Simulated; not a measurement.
## H8NSi3, SMILES [SiH2]N[SiH2][SiH3]: vertical spin-state energies, step by step

Computed with the Python package of the program (0.2.0).

Interactive session:
```pycon
>>> import dft
>>> from ase import Atoms
>>> atoms = Atoms(["Si", "N", "Si", "Si", "H", "H", "H", "H", "H", "H", "H", "H"], positions=[
...     (2.4281, 0.96, 0.5719),
...     (0.7591, 0.4836, 1.0112),
...     (0.0043, -0.2314, -0.4467),
...     (-2.1016, -0.8053, 0.0213),
...     (3.2019, -0.229, 0.183),
...     (2.4007, 1.9288, -0.5351),
...     (0.2387, 1.3647, 1.2199),
...     (0.0031, 0.7502, -1.5426),
...     (0.7505, -1.4311, -0.856),
...     (-2.1072, -1.7893, 1.1138),
...     (-2.726, -1.3917, -1.1738),
...     (-2.8515, 0.3905, 0.4331),
... ])
>>> mol = dft.Crystal.molecule_from_ase(atoms)
>>> setup = (
...     mol.calculation()
...     .basis(gaussian="pcseg-2")
...     .functional("pbe0")
... )
>>> found = {}
>>> for unpaired in [1, 3, 5]:
...     r = setup.spin("collinear", total=unpaired).run(threads=1).report
...     s = unpaired / 2
...     found[unpaired] = r["free_energy_ev"]
...     print(f"2S+1 = {unpaired + 1}: E = {found[unpaired]:.5f} eV, <S^2> = {abs(r['mean_field']['state']['spin_squared']):.3f} (pure state {s * (s + 1):.2f})")
...
2S+1 = 2: E = -25242.26163 eV, <S^2> = 0.752 (pure state 0.75)
2S+1 = 4: E = -25236.88753 eV, <S^2> = 3.760 (pure state 3.75)
2S+1 = 6: E = -25230.28220 eV, <S^2> = 8.762 (pure state 8.75)
>>> lowest = min(found, key=found.get)
>>> for unpaired, e in found.items():
...     print(f"multiplicity {unpaired + 1}: {23.060548 * (e - found[lowest]):.1f} kcal/mol above the lowest")
...
multiplicity 2: 0.0 kcal/mol above the lowest
multiplicity 4: 123.9 kcal/mol above the lowest
multiplicity 6: 276.3 kcal/mol above the lowest
```

In order: multiplicity 2 (+0.00 eV), multiplicity 4 (+5.37 eV) and multiplicity 6 (+11.98 eV), all at the one geometry.

What to keep in mind:
- Total energies depend on the basis set; only differences at equal settings carry meaning.
- The geometry is a force-field or estimated start, not a minimum of this method, and the basis set is short of its limit. All parts are taken at fixed geometry, without zero-point energy.
- The species is open-shell (spin multiplicity 2).
- Finished in 96 s on 1 thread of Arm Neoverse V2, on a shared host, peak memory 0.92 GiB.

(Lines on the test bed's own set-up are left out of the output.)
